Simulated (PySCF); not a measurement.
# CH₇NSSi: core binding energies at several levels of theory, part 3 of 4

PySCF 2.14.0. Atoms count from 0. Earlier steps stand in the parts before.

**8. X-ray photoelectron lines: SCAN, X2C**

The job: settings as JSON, then the geometry in Å.

```
{"job": {"kind": "xps", "basis": "pcX-1"}, "charge": 0, "multiplicity": 1}
C     -2.141212    -0.205876    -0.026211
S     -0.771343     0.718428     0.739217
Si     0.901858    -0.242613    -0.216467
N      2.354509     0.665751    -0.051785
H     -2.042710    -0.234811    -1.121648
H     -2.205440    -1.231682     0.364038
H     -3.068870     0.324230     0.228032
H      1.171209    -1.587081     0.377030
H      0.529622    -0.397565    -1.657412
H      2.908449     0.560316     0.790406
H      2.401665     1.617016    -0.400148
```

Method: delta-SCF UKS SCAN, pcX-1 on the ionised atom, pcseg-1 elsewhere, spin-free X2C.

The log of the run:

```text
ground state, core basis on atom 0 (C), 109 functions
  cycle   1  E = -786.22270070  |g| = 5.05e-01
  cycle   2  E = -786.14906185  |g| = 7.40e-01
  cycle   3  E = -786.28277441  |g| = 7.65e-02
  cycle   4  E = -786.28422384  |g| = 3.07e-02
  cycle   5  E = -786.28447438  |g| = 8.98e-03
  cycle   6  E = -786.28449980  |g| = 2.70e-03
  cycle   7  E = -786.28449960  |g| = 8.65e-04
  cycle   8  E = -786.28450066  |g| = 3.64e-04
  E(ground) = -786.33580916 Eh
hole in C 1s of atom 0
  cycle   1  E = -775.01092519  |g| = 1.50e+00
  cycle   2  E = -772.93471788  |g| = 2.26e+00
  cycle   3  E = -775.19244745  |g| = 8.42e-01
  cycle   4  E = -775.53855845  |g| = 3.02e-01
  cycle   5  E = -775.57426247  |g| = 1.05e-01
  cycle   6  E = -775.57893491  |g| = 2.55e-02
  cycle   7  E = -775.57933030  |g| = 5.70e-03
  cycle   8  E = -775.57935760  |g| = 2.54e-03
  cycle   9  E = -775.57936392  |g| = 1.23e-03
  cycle  10  E = -775.57936555  |g| = 6.67e-04
  cycle  11  E = -775.57936571  |g| = 2.28e-04
  E(ion) = -775.63132725 Eh   <S^2> = 0.7731   hole on atom = 1.000   binding energy = 291.284 eV
ground state, core basis on atom 1 (S), 121 functions
  cycle   1  E = -786.42885599  |g| = 2.63e-01
  cycle   2  E = -786.42834898  |g| = 6.41e-02
  cycle   3  E = -786.42744122  |g| = 8.61e-02
  cycle   4  E = -786.42948909  |g| = 4.53e-03
  cycle   5  E = -786.42949025  |g| = 2.34e-03
  cycle   6  E = -786.42949308  |g| = 3.77e-04
  E(ground) = -786.46597562 Eh
hole in S 1s of atom 1
  cycle   1  E = -694.21411720  |g| = 5.08e+00
  cycle   2  E = -694.46109330  |g| = 2.18e+00
  cycle   3  E = -694.87362629  |g| = 1.04e+00
  cycle   4  E = -695.36690821  |g| = 3.61e-01
  cycle   5  E = -695.42079206  |g| = 1.56e-01
  cycle   6  E = -695.43177946  |g| = 3.72e-02
  cycle   7  E = -695.43224561  |g| = 1.79e-02
  cycle   8  E = -695.43241517  |g| = 3.28e-03
  cycle   9  E = -695.43241887  |g| = 1.65e-03
  cycle  10  E = -695.43242119  |g| = 1.35e-04
  E(ion) = -695.46089431 Eh   <S^2> = 0.7514   hole on atom = 1.000   binding energy = 2476.374 eV
hole in S 2p of atom 1
  cycle   1  E = -779.77111013  |g| = 1.52e+00
  cycle   2  E = -779.63875181  |g| = 1.30e+00
  cycle   3  E = -780.13758739  |g| = 3.78e-01
  cycle   4  E = -780.20210477  |g| = 1.61e-01
  cycle   5  E = -780.21233725  |g| = 5.75e-02
  cycle   6  E = -780.21395724  |g| = 1.68e-02
  cycle   7  E = -780.21408822  |g| = 7.28e-03
  cycle   8  E = -780.21411899  |g| = 1.11e-03
  cycle   9  E = -780.21411810  |g| = 7.35e-04
  cycle  10  E = -780.21411984  |g| = 2.41e-04
  E(ion) = -780.25792593 Eh   <S^2> = 0.7531   hole on atom = 1.001   binding energy = 168.930 eV
  2p3/2 = 168.702 eV   2p1/2 = 169.948 eV
ground state, core basis on atom 2 (Si), 121 functions
  cycle   1  E = -786.38291541  |g| = 1.83e-01
  cycle   2  E = -786.38284740  |g| = 4.19e-02
  cycle   3  E = -786.38270464  |g| = 3.99e-02
  cycle   4  E = -786.38320188  |g| = 8.33e-03
  cycle   5  E = -786.38321643  |g| = 1.34e-03
  cycle   6  E = -786.38321670  |g| = 1.89e-04
  E(ground) = -786.39225480 Eh
hole in Si 1s of atom 2
  cycle   1  E = -717.43583647  |g| = 4.35e+00
  cycle   2  E = -717.31694139  |g| = 2.20e+00
  cycle   3  E = -717.87678144  |g| = 9.42e-01
  cycle   4  E = -718.41510027  |g| = 3.36e-01
  cycle   5  E = -718.48553646  |g| = 8.89e-02
  cycle   6  E = -718.49006542  |g| = 3.44e-02
  cycle   7  E = -718.49074735  |g| = 1.60e-02
  cycle   8  E = -718.49087450  |g| = 4.50e-03
  cycle   9  E = -718.49088513  |g| = 1.30e-03
  cycle  10  E = -718.49088414  |g| = 5.07e-04
  cycle  11  E = -718.49088457  |g| = 2.28e-04
  E(ion) = -718.50950625 Eh   <S^2> = 0.7523   hole on atom = 1.000   binding energy = 1847.184 eV
hole in Si 2p of atom 2
  cycle   1  E = -782.09589631  |g| = 1.23e+00
  cycle   2  E = -781.78983187  |g| = 1.22e+00
  cycle   3  E = -782.31016123  |g| = 3.91e-01
  cycle   4  E = -782.41098016  |g| = 1.05e-01
  cycle   5  E = -782.41744615  |g| = 3.83e-02
  cycle   6  E = -782.41831637  |g| = 1.34e-02
  cycle   7  E = -782.41840876  |g| = 4.78e-03
  cycle   8  E = -782.41841845  |g| = 1.23e-03
  cycle   9  E = -782.41841888  |g| = 4.33e-04
  E(ion) = -782.43952462 Eh   <S^2> = 0.7519   hole on atom = 1.003   binding energy = 107.559 eV
  2p3/2 = 107.375 eV   2p1/2 = 107.997 eV
ground state, core basis on atom 3 (N), 109 functions
  cycle   1  E = -786.28368149  |g| = 5.37e-02
  cycle   2  E = -786.28290139  |g| = 7.86e-02
  cycle   3  E = -786.28433565  |g| = 8.98e-03
  cycle   4  E = -786.28435059  |g| = 4.14e-03
  cycle   5  E = -786.28435727  |g| = 9.96e-04
  cycle   6  E = -786.28435743  |g| = 2.14e-04
  E(ground) = -786.33437810 Eh
hole in N 1s of atom 3
  cycle   1  E = -770.71367088  |g| = 1.85e+00
  cycle   2  E = -768.73634896  |g| = 2.33e+00
  cycle   3  E = -771.10318274  |g| = 7.09e-01
  cycle   4  E = -771.35208073  |g| = 2.87e-01
  cycle   5  E = -771.39806117  |g| = 1.14e-01
  cycle   6  E = -771.40524635  |g| = 2.66e-02
  cycle   7  E = -771.40577316  |g| = 7.41e-03
  cycle   8  E = -771.40581009  |g| = 1.73e-03
  cycle   9  E = -771.40581200  |g| = 1.09e-03
  cycle  10  E = -771.40581293  |g| = 4.13e-04
  E(ion) = -771.45541800 Eh   <S^2> = 0.7638   hole on atom = 1.000   binding energy = 404.877 eV
```

Wall time 18 s (1 thread of Arm Neoverse V2, shared host); peak memory 0.53 GiB.

The holes in one table. −ε is the ground-state orbital energy:

| hole | stands for | environment | ΔSCF (eV; 2p as the shell's mean) | −ε (eV) | ⟨S²⟩ |
| --- | --- | --- | --- | --- | --- |
| C1s on C0 | C0 | methyl carbon bonded to S | 291.28 | 274.4 | 0.773 |
| S1s on S1 | S1 | sulfur bonded to C, Si | 2476.37 | 2414.3 | 0.751 |
| S2p on S1 | S1 | sulfur bonded to C, Si | 169.12 | 157.5 | 0.753 |
| Si1s on Si2 | Si2 | silicon bonded to N, S, 2 H | 1847.18 | 1794.0 | 0.752 |
| Si2p on Si2 | Si2 | silicon bonded to N, S, 2 H | 107.58 | 96.8 | 0.752 |
| N1s on N3 | N3 | nitrogen bonded to Si, 2 H | 404.88 | 385.5 | 0.764 |

With the spin-orbit splitting: S1 2p3/2 168.70, 2p1/2 169.95 eV; Si2 2p3/2 107.37, 2p1/2 108.00 eV. The table gives each 2p level as the mean over the whole 2p shell (two parts 2p3/2, one part 2p1/2), which differs a little from the single hole in the log.

**9. Core-electron binding energies: SCAN, X2C**

The job, as its differences from that of step 8:

```diff
@@ -1,2 +1,2 @@
-{"job": {"kind": "xps", "basis": "pcX-1"}, "charge": 0, "multiplicity": 1}
+{"job": {"kind": "xps", "basis": "def2-TZVP"}, "charge": 0, "multiplicity": 1}
 C     -2.141212    -0.205876    -0.026211
```

With the program's defaults for keys left out, this is: delta-SCF UKS SCAN, def2-TZVP on the ionised atom, pcseg-1 elsewhere, spin-free X2C.

The log of the run:

```text
ground state, core basis on atom 0 (C), 116 functions
  cycle   1  E = -786.24025953  |g| = 5.10e-01
  cycle   2  E = -786.16491265  |g| = 7.48e-01
  cycle   3  E = -786.30201672  |g| = 7.54e-02
  cycle   4  E = -786.30345983  |g| = 2.88e-02
  cycle   5  E = -786.30367639  |g| = 9.26e-03
  cycle   6  E = -786.30370104  |g| = 2.88e-03
  cycle   7  E = -786.30370373  |g| = 9.43e-04
  cycle   8  E = -786.30370299  |g| = 3.90e-04
  E(ground) = -786.35555758 Eh
hole in C 1s of atom 0
  cycle   1  E = -775.02859340  |g| = 1.46e+00
  cycle   2  E = -772.95051900  |g| = 2.14e+00
  cycle   3  E = -775.16550092  |g| = 8.72e-01
  cycle   4  E = -775.54604133  |g| = 2.90e-01
  cycle   5  E = -775.57815835  |g| = 1.12e-01
  cycle   6  E = -775.58387576  |g| = 2.67e-02
  cycle   7  E = -775.58433245  |g| = 5.80e-03
  cycle   8  E = -775.58435893  |g| = 2.67e-03
  cycle   9  E = -775.58436556  |g| = 1.40e-03
  cycle  10  E = -775.58436771  |g| = 7.45e-04
  cycle  11  E = -775.58436866  |g| = 2.87e-04
  E(ion) = -775.63642393 Eh   <S^2> = 0.7720   hole on atom = 1.000   binding energy = 291.682 eV
ground state, core basis on atom 1 (S), 118 functions
  cycle   1  E = -786.32039471  |g| = 4.87e-02
  cycle   2  E = -786.31970467  |g| = 6.54e-02
  cycle   3  E = -786.32101826  |g| = 8.14e-03
  cycle   4  E = -786.32102858  |g| = 3.17e-03
  cycle   5  E = -786.32103061  |g| = 6.36e-04
  cycle   6  E = -786.32103221  |g| = 2.72e-04
  E(ground) = -786.36016519 Eh
hole in S 1s of atom 1
  cycle   1  E = -694.08503653  |g| = 3.45e+00
  cycle   2  E = -692.41622865  |g| = 2.21e+00
  cycle   3  E = -685.45046056  |g| = 3.11e+00
  cycle   4  E = -694.98366598  |g| = 5.98e-01
  cycle   5  E = -695.12632079  |g| = 2.54e-01
  cycle   6  E = -695.16145426  |g| = 1.35e-01
  cycle   7  E = -695.16908392  |g| = 5.14e-02
  cycle   8  E = -695.17059151  |g| = 1.29e-02
  cycle   9  E = -695.17068882  |g| = 2.89e-03
  cycle  10  E = -695.17069350  |g| = 7.46e-04
  cycle  11  E = -695.17069328  |g| = 4.40e-04
  E(ion) = -695.20327934 Eh   <S^2> = 0.7514   hole on atom = 1.000   binding energy = 2480.505 eV
hole in S 2p of atom 1
  cycle   1  E = -779.65562815  |g| = 1.47e+00
  cycle   2  E = -779.32137989  |g| = 1.34e+00
  cycle   3  E = -779.95748187  |g| = 4.94e-01
  cycle   4  E = -780.07843836  |g| = 1.77e-01
  cycle   5  E = -780.09027075  |g| = 6.67e-02
  cycle   6  E = -780.09271178  |g| = 1.37e-02
  cycle   7  E = -780.09280669  |g| = 6.59e-03
  cycle   8  E = -780.09282820  |g| = 1.73e-03
  cycle   9  E = -780.09283061  |g| = 8.90e-04
  cycle  10  E = -780.09283290  |g| = 4.22e-04
  E(ion) = -780.13934437 Eh   <S^2> = 0.7533   hole on atom = 1.001   binding energy = 169.277 eV
  2p3/2 = 169.037 eV   2p1/2 = 170.259 eV
ground state, core basis on atom 2 (Si), 118 functions
  cycle   1  E = -786.33612753  |g| = 5.29e-02
  cycle   2  E = -786.33598222  |g| = 4.82e-02
  cycle   3  E = -786.33644299  |g| = 1.44e-02
  cycle   4  E = -786.33650232  |g| = 1.72e-03
  cycle   5  E = -786.33650397  |g| = 7.71e-04
  cycle   6  E = -786.33650203  |g| = 2.58e-04
  E(ground) = -786.34659480 Eh
hole in Si 1s of atom 2
  cycle   1  E = -717.37275664  |g| = 2.95e+00
  cycle   2  E = -717.07671000  |g| = 1.89e+00
  cycle   3  E = -717.73740812  |g| = 8.80e-01
  cycle   4  E = -718.27851379  |g| = 2.14e-01
  cycle   5  E = -718.30543178  |g| = 6.90e-02
  cycle   6  E = -718.30845524  |g| = 1.57e-02
  cycle   7  E = -718.30858929  |g| = 7.81e-03
  cycle   8  E = -718.30862449  |g| = 2.85e-03
  cycle   9  E = -718.30862949  |g| = 9.17e-04
  cycle  10  E = -718.30862939  |g| = 4.62e-04
  E(ion) = -718.32807126 Eh   <S^2> = 0.7521   hole on atom = 1.000   binding energy = 1850.878 eV
hole in Si 2p of atom 2
  cycle   1  E = -782.05155868  |g| = 1.19e+00
  cycle   2  E = -781.65014103  |g| = 1.23e+00
  cycle   3  E = -782.23019709  |g| = 4.46e-01
  cycle   4  E = -782.36405555  |g| = 1.02e-01
  cycle   5  E = -782.36989851  |g| = 3.84e-02
  cycle   6  E = -782.37077815  |g| = 1.23e-02
  cycle   7  E = -782.37086363  |g| = 3.84e-03
  cycle   8  E = -782.37087140  |g| = 1.24e-03
  cycle   9  E = -782.37087213  |g| = 4.94e-04
  E(ion) = -782.39407603 Eh   <S^2> = 0.7518   hole on atom = 1.003   binding energy = 107.554 eV
  2p3/2 = 107.369 eV   2p1/2 = 107.981 eV
ground state, core basis on atom 3 (N), 116 functions
  cycle   1  E = -786.31627216  |g| = 2.42e-02
  cycle   2  E = -786.31625325  |g| = 2.41e-02
  cycle   3  E = -786.31638142  |g| = 7.61e-03
  cycle   4  E = -786.31639598  |g| = 1.87e-03
  cycle   5  E = -786.31639347  |g| = 6.52e-04
  cycle   6  E = -786.31639497  |g| = 8.05e-05
  E(ground) = -786.36680463 Eh
hole in N 1s of atom 3
  cycle   1  E = -770.74078796  |g| = 1.80e+00
  cycle   2  E = -768.77910784  |g| = 2.15e+00
  cycle   3  E = -771.05277541  |g| = 7.81e-01
  cycle   4  E = -771.38265749  |g| = 2.39e-01
  cycle   5  E = -771.41012894  |g| = 1.20e-01
  cycle   6  E = -771.41818398  |g| = 2.71e-02
  cycle   7  E = -771.41873920  |g| = 7.48e-03
  cycle   8  E = -771.41877788  |g| = 1.61e-03
  cycle   9  E = -771.41877886  |g| = 5.20e-04
  cycle  10  E = -771.41877947  |g| = 3.56e-04
  E(ion) = -771.46827808 Eh   <S^2> = 0.7633   hole on atom = 1.000   binding energy = 405.410 eV
```

It took 22 s on 1 thread of Arm Neoverse V2, shared host; peak memory 0.53 GiB.

The holes in one table. −ε is the ground-state orbital energy:

| hole | stands for | environment | ΔSCF (eV; 2p as the shell's mean) | −ε (eV) | ⟨S²⟩ |
| --- | --- | --- | --- | --- | --- |
| C1s on C0 | C0 | methyl carbon bonded to S | 291.68 | 274.4 | 0.772 |
| S1s on S1 | S1 | sulfur bonded to C, Si | 2480.51 | 2415.5 | 0.751 |
| S2p on S1 | S1 | sulfur bonded to C, Si | 169.44 | 157.7 | 0.753 |
| Si1s on Si2 | Si2 | silicon bonded to N, S, 2 H | 1850.88 | 1794.8 | 0.752 |
| Si2p on Si2 | Si2 | silicon bonded to N, S, 2 H | 107.57 | 96.7 | 0.752 |
| N1s on N3 | N3 | nitrogen bonded to Si, 2 H | 405.41 | 385.7 | 0.763 |

With the spin-orbit splitting: S1 2p3/2 169.04, 2p1/2 170.26 eV; Si2 2p3/2 107.37, 2p1/2 107.98 eV. The table gives each 2p level as the mean over the whole 2p shell (two parts 2p3/2, one part 2p1/2), which differs a little from the single hole in the log.

(Part 3 of 4 ends here.)
